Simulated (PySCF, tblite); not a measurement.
# IBrF₃−, a complex of two parts as drawn: infrared bands, interaction energy, NMR shifts, spin-spin couplings and core binding energies, part 2 of 3

tblite 0.8.0 and PySCF 2.14.0. Atoms count from 0, parts from 1. Earlier steps stand in the parts before.

### Step 5. NMR shieldings: PBE0/def2-SVP+pcSseg-1

Job settings and geometry (Å):

```
{"job": {"kind": "nmr", "xc": "PBE0", "basis": {"default": "pcSseg-1", "I": "def2-SVP"}}, "charge": -1, "multiplicity": 1, "parts": [{"atoms": "0-3", "charge": 0, "multiplicity": 1}, {"atoms": "4-4", "charge": -1, "multiplicity": 1}]}
F     -0.292451     1.488288    -0.399295
I      0.051441    -0.589419     0.094972
F     -2.038090    -0.874559     0.062605
F      2.193729    -0.510853     0.167537
Br     0.244907    -3.140476     0.706160
```

Method: GIAO PBE0/pcSseg-1 I:def2-SVP NMR shielding, scalar relativity only through core potentials, gas phase.

The log of the run:

```text
coarse grid: 31264 points
cycle   1  E = -3166.0102668856  dE = -2.811e+01  |g| = 3.874e+00  |ddm| = 8.892e+00
cycle   2  E = -3093.6854765338  dE =  7.232e+01  |g| = 1.160e+01  |ddm| = 1.988e+01
cycle   3  E = -3169.3086355053  dE = -7.562e+01  |g| = 2.377e+00  |ddm| = 1.829e+01
cycle   4  E = -3169.5080732078  dE = -1.994e-01  |g| = 2.276e+00  |ddm| = 3.952e+00
cycle   5  E = -3170.4972652737  dE = -9.892e-01  |g| = 5.561e-01  |ddm| = 1.923e+00
cycle   6  E = -3170.5234679290  dE = -2.620e-02  |g| = 4.306e-01  |ddm| = 5.905e-01
cycle   7  E = -3170.5520839789  dE = -2.862e-02  |g| = 1.011e-01  |ddm| = 4.294e-01
cycle   8  E = -3170.5551414536  dE = -3.057e-03  |g| = 2.163e-02  |ddm| = 1.392e-01
cycle   9  E = -3170.5551924217  dE = -5.097e-05  |g| = 1.181e-02  |ddm| = 2.516e-02
cycle  10  E = -3170.5552069142  dE = -1.449e-05  |g| = 8.066e-03  |ddm| = 1.279e-02
cycle  11  E = -3170.5552188772  dE = -1.196e-05  |g| = 4.911e-04  |ddm| = 6.255e-03
cycle  12  E = -3170.5552189496  dE = -7.237e-08  |g| = 1.752e-04  |ddm| = 7.863e-04
final grid: 61936 points
cycle  13  E = -3170.5551655276  dE = -1.330e-07  |g| = 2.613e-04  |ddm| = 6.626e-04
cycle  14  E = -3170.5551655185  dE =  9.095e-09  |g| = 3.597e-04  |ddm| = 4.472e-04
cycle  15  E = -3170.5551655412  dE = -2.267e-08  |g| = 5.661e-05  |ddm| = 2.612e-04
cycle  16  E = -3170.5551655417  dE = -5.093e-10  |g| = 2.311e-05  |ddm| = 5.744e-05
converged SCF energy = -3170.5551655417

GIAO shielding tensors (ppm)
atom      isotropic    diamagn.    paramagn.     s11        s22        s33       span
  0 F      195.125     474.857    -279.733     -6.208    264.672    326.910    333.117
  1 I          nan         nan         nan        nan        nan        nan        nan
  2 F      307.085     474.403    -167.319     81.839    360.651    478.764    396.924
  3 F      304.555     474.276    -169.721    110.142    349.197    454.327    344.185
  4 Br    2147.711    3124.450    -976.739   1208.844   2408.381   2825.908   1617.064

== part 1 alone, relaxed ==
coarse grid: 23928 points
cycle   1  E = -595.2012743656  dE = -2.948e+01  |g| = 3.051e+00  |ddm| = 8.264e+00
cycle   2  E = -595.4207198285  dE = -2.194e-01  |g| = 2.817e+00  |ddm| = 6.724e+00
cycle   3  E = -596.7321620990  dE = -1.311e+00  |g| = 7.983e-01  |ddm| = 3.027e+00
cycle   4  E = -596.8095582131  dE = -7.740e-02  |g| = 2.632e-01  |ddm| = 5.417e-01
cycle   5  E = -596.8194462440  dE = -9.888e-03  |g| = 5.171e-02  |ddm| = 1.612e-01
cycle   6  E = -596.8198627532  dE = -4.165e-04  |g| = 1.776e-02  |ddm| = 3.710e-02
cycle   7  E = -596.8199168204  dE = -5.407e-05  |g| = 2.240e-03  |ddm| = 1.355e-02
cycle   8  E = -596.8199181362  dE = -1.316e-06  |g| = 4.316e-04  |ddm| = 2.624e-03
final grid: 48856 points
cycle   9  E = -596.8199175055  dE = -1.845e-07  |g| = 5.927e-04  |ddm| = 1.094e-03
cycle  10  E = -596.8199173912  dE =  1.143e-07  |g| = 1.037e-03  |ddm| = 1.071e-03
cycle  11  E = -596.8199175648  dE = -1.736e-07  |g| = 7.610e-05  |ddm| = 6.370e-04
cycle  12  E = -596.8199175656  dE = -7.926e-10  |g| = 3.797e-05  |ddm| = 8.056e-05
cycle  13  E = -596.8199175658  dE = -2.296e-10  |g| = 7.272e-06  |ddm| = 2.672e-05
converged SCF energy = -596.8199175658

GIAO shielding tensors (ppm)
atom      isotropic    diamagn.    paramagn.     s11        s22        s33       span
  0 F      281.174     471.561    -190.388   -410.768    358.444    895.845   1306.613
  1 I          nan         nan         nan        nan        nan        nan        nan
  2 F      203.691     473.657    -269.966   -190.724    168.870    632.928    823.652
  3 F      204.153     473.661    -269.508   -189.673    168.698    633.433    823.107

== part 2 alone, relaxed ==
coarse grid: 7336 points
cycle   1  E = -2573.6168807208  dE = -1.356e+00  |g| = 6.482e-01  |ddm| = 5.752e-01
cycle   2  E = -2573.6410290765  dE = -2.415e-02  |g| = 1.716e-01  |ddm| = 7.888e-01
cycle   3  E = -2573.6466541920  dE = -5.625e-03  |g| = 6.557e-02  |ddm| = 3.293e-01
cycle   4  E = -2573.6472208482  dE = -5.667e-04  |g| = 1.408e-02  |ddm| = 7.643e-02
cycle   5  E = -2573.6472300332  dE = -9.185e-06  |g| = 1.504e-04  |ddm| = 4.418e-03
final grid: 13080 points
cycle   6  E = -2573.6472182633  dE = -3.309e-09  |g| = 9.340e-05  |ddm| = 3.883e-04
cycle   7  E = -2573.6472182640  dE = -6.967e-10  |g| = 1.027e-04  |ddm| = 2.297e-04
cycle   8  E = -2573.6472182650  dE = -1.087e-09  |g| = 8.236e-06  |ddm| = 8.065e-05
cycle   9  E = -2573.6472182651  dE = -1.637e-11  |g| = 7.955e-08  |ddm| = 1.457e-05
converged SCF energy = -2573.6472182651

GIAO shielding tensors (ppm)
atom      isotropic    diamagn.    paramagn.     s11        s22        s33       span
  0 Br    3127.964    3127.964      -0.000   3127.964   3127.964   3127.964      0.000
```

Run time: 13 s. Hardware: 1 thread of Arm Neoverse V1, shared host; peak memory 0.63 GiB.

The references, computed at this level on geometries of the same kind, shield at (ppm): ¹⁹F CFCl3 170.9, ⁷⁹Br HBr 2622. Their shielding less the atom's gives the shift. The references are single molecules in the gas phase, so shifts against H2O, NH3, PH3, H3PO4 or CFCl3 are not on the usual liquid scales and can be off by tens of ppm.

| atoms | environment | σ (ppm) | δ (ppm) |
| --- | --- | --- | --- |
| F0 | fluorine bonded to I | 195.1 | -24.2 |
| F3 | fluorine bonded to I | 304.6 | -133.6 |
| F2 | fluorine bonded to I | 307.1 | -136.1 |
| Br4 | bromine bonded to I | 2148 | 474 |

Atoms past Kr carry core potentials, so their printed shieldings have no meaning and are left out of the table.

The run also stored atomic charges by several schemes (e):

| atoms | Mulliken | ESP fit |
| --- | --- | --- |
| F0 | -0.58 | -0.41 |
| I1 | 1.21 | 0.63 |
| F2 | -0.56 | -0.41 |
| F3 | -0.58 | -0.43 |
| Br4 | -0.49 | -0.37 |

Mayer bond orders: F0–I1 0.55, I1–F2 0.60, I1–F3 0.58, I1–Br4 0.67.

With diffuse functions Mulliken charges and Mayer bond orders lose their meaning; the other schemes are steadier.

What binding changes (parts relaxed alone, same level, their own basis):

| atom | σ alone (ppm) | σ in the cluster | shift on binding (ppm) |
| --- | --- | --- | --- |
| Br4 | 3127.96 | 2147.71 | +980.25 |
| F2 | 203.69 | 307.08 | -103.39 |
| F3 | 204.15 | 304.56 | -100.40 |
| F0 | 281.17 | 195.12 | +86.05 |

### Step 6. J couplings: B3LYP/def2-TZVP+pcSseg-1+pcJ-1

Job settings and geometry (Å):

```
{"job": {"kind": "j", "xc": "B3LYP", "basis": "pcJ-1"}, "charge": -1, "multiplicity": 1, "parts": [{"atoms": "0-3", "charge": 0, "multiplicity": 1}, {"atoms": "4-4", "charge": -1, "multiplicity": 1}]}
F     -0.292451     1.488288    -0.399295
I      0.051441    -0.589419     0.094972
F     -2.038090    -0.874559     0.062605
F      2.193729    -0.510853     0.167537
Br     0.244907    -3.140476     0.706160
```

Method: B3LYP/pcJ-1 Br:pcSseg-1 I:def2-TZVP indirect spin-spin coupling, non-relativistic, gas phase.

The log of the run:

```text
coarse grid: 31264 points
cycle   1  E = -3166.3856673250  dE = -3.865e+01  |g| = 4.370e+00  |ddm| = 1.904e+01
cycle   2  E = -3091.1994549622  dE =  7.519e+01  |g| = 1.299e+01  |ddm| = 2.052e+01
cycle   3  E = -3169.5202356531  dE = -7.832e+01  |g| = 3.147e+00  |ddm| = 1.839e+01
cycle   4  E = -3169.8165739258  dE = -2.963e-01  |g| = 2.780e+00  |ddm| = 4.778e+00
cycle   5  E = -3171.1831527091  dE = -1.367e+00  |g| = 7.827e-01  |ddm| = 2.145e+00
cycle   6  E = -3171.2530394509  dE = -6.989e-02  |g| = 5.655e-01  |ddm| = 7.916e-01
cycle   7  E = -3171.2965874654  dE = -4.355e-02  |g| = 2.009e-01  |ddm| = 6.479e-01
cycle   8  E = -3171.3073145968  dE = -1.073e-02  |g| = 4.507e-02  |ddm| = 2.599e-01
cycle   9  E = -3171.3075153175  dE = -2.007e-04  |g| = 1.797e-02  |ddm| = 3.399e-02
cycle  10  E = -3171.3075592492  dE = -4.393e-05  |g| = 1.186e-02  |ddm| = 1.875e-02
cycle  11  E = -3171.3075839049  dE = -2.466e-05  |g| = 1.834e-03  |ddm| = 9.836e-03
cycle  12  E = -3171.3075844622  dE = -5.573e-07  |g| = 5.852e-04  |ddm| = 1.744e-03
final grid: 61936 points
cycle  13  E = -3171.3075061253  dE = -8.949e-08  |g| = 1.040e-03  |ddm| = 1.446e-03
cycle  14  E = -3171.3075054142  dE =  7.111e-07  |g| = 2.293e-03  |ddm| = 2.573e-03
cycle  15  E = -3171.3075062860  dE = -8.718e-07  |g| = 2.856e-04  |ddm| = 1.869e-03
cycle  16  E = -3171.3075062993  dE = -1.336e-08  |g| = 3.047e-05  |ddm| = 2.131e-04
cycle  17  E = -3171.3075062995  dE = -1.241e-10  |g| = 1.439e-05  |ddm| = 3.090e-05
converged SCF energy = -3171.3075062995

Indirect spin-spin couplings (Hz)
  i      j    bonds     total        FC       PSO       DSO        SD
  0 F    2 F    2    422.481    10.940   282.527     0.134   128.880
  0 F    3 F    2    371.351    25.946   294.910    -0.184    50.680
  2 F    3 F    2     27.858   -76.262  -227.202    -1.844   333.166

== part 1 alone, relaxed ==
coarse grid: 23928 points
cycle   1  E = -595.4598266939  dE = -4.017e+01  |g| = 3.459e+00  |ddm| = 1.869e+01
cycle   2  E = -595.3016997484  dE =  1.581e-01  |g| = 3.692e+00  |ddm| = 8.235e+00
cycle   3  E = -597.1651830993  dE = -1.863e+00  |g| = 7.794e-01  |ddm| = 3.945e+00
cycle   4  E = -597.2129709115  dE = -4.779e-02  |g| = 4.559e-01  |ddm| = 6.104e-01
cycle   5  E = -597.2443017782  dE = -3.133e-02  |g| = 4.916e-02  |ddm| = 2.894e-01
cycle   6  E = -597.2446754726  dE = -3.737e-04  |g| = 1.917e-02  |ddm| = 4.082e-02
cycle   7  E = -597.2447230193  dE = -4.755e-05  |g| = 8.065e-03  |ddm| = 1.403e-02
cycle   8  E = -597.2447319601  dE = -8.941e-06  |g| = 1.367e-03  |ddm| = 4.671e-03
final grid: 48856 points
cycle   9  E = -597.2447482383  dE =  4.904e-07  |g| = 2.625e-03  |ddm| = 3.172e-03
cycle  10  E = -597.2447449977  dE =  3.241e-06  |g| = 5.248e-03  |ddm| = 5.054e-03
cycle  11  E = -597.2447493731  dE = -4.375e-06  |g| = 2.741e-04  |ddm| = 3.168e-03
cycle  12  E = -597.2447493821  dE = -8.948e-09  |g| = 8.803e-05  |ddm| = 2.342e-04
cycle  13  E = -597.2447493832  dE = -1.132e-09  |g| = 2.037e-05  |ddm| = 5.308e-05
cycle  14  E = -597.2447493833  dE = -5.934e-11  |g| = 5.709e-06  |ddm| = 1.729e-05
converged SCF energy = -597.2447493833

Indirect spin-spin couplings (Hz)
  i      j    bonds     total        FC       PSO       DSO        SD
  0 F    2 F    2    175.291    -8.618    26.157     0.422   157.331
  0 F    3 F    2    177.025    -8.276    27.061     0.420   157.819
  2 F    3 F    2    -48.528  -101.176   164.767    -2.508  -109.611
```

It took 29 s on 1 thread of Arm Neoverse V1, shared host; peak memory 0.81 GiB.

Couplings of 1 Hz or more, nine at most for each number of bonds (isotopes 19F):

| pair | bonds | J (Hz) | Fermi contact (Hz) |
| --- | --- | --- | --- |
| F0–F2 | 2 | 422.5 | 10.9 |
| F0–F3 | 2 | 371.4 | 25.9 |
| F2–F3 | 2 | 27.9 | -76.3 |

The response was solved for the nuclei of F alone, so couplings that need other nuclei can be missing.

Quadrupole couplings from the field gradients of the same density:

| atom | isotope | eQq/h (MHz) | η |
| --- | --- | --- | --- |
| Br4 | 79Br | 383.6 | 0.08 |

What binding changes (parts relaxed alone, same level, their own basis):

| pair | alone (Hz) | in the cluster | change (Hz) |
| --- | --- | --- | --- |
| F0–F2 | 175.3 | 422.5 | +247.2 |
| F0–F3 | 177.0 | 371.4 | +194.3 |
| F2–F3 | -48.5 | 27.9 | +76.4 |

[end of part 2 of 3]
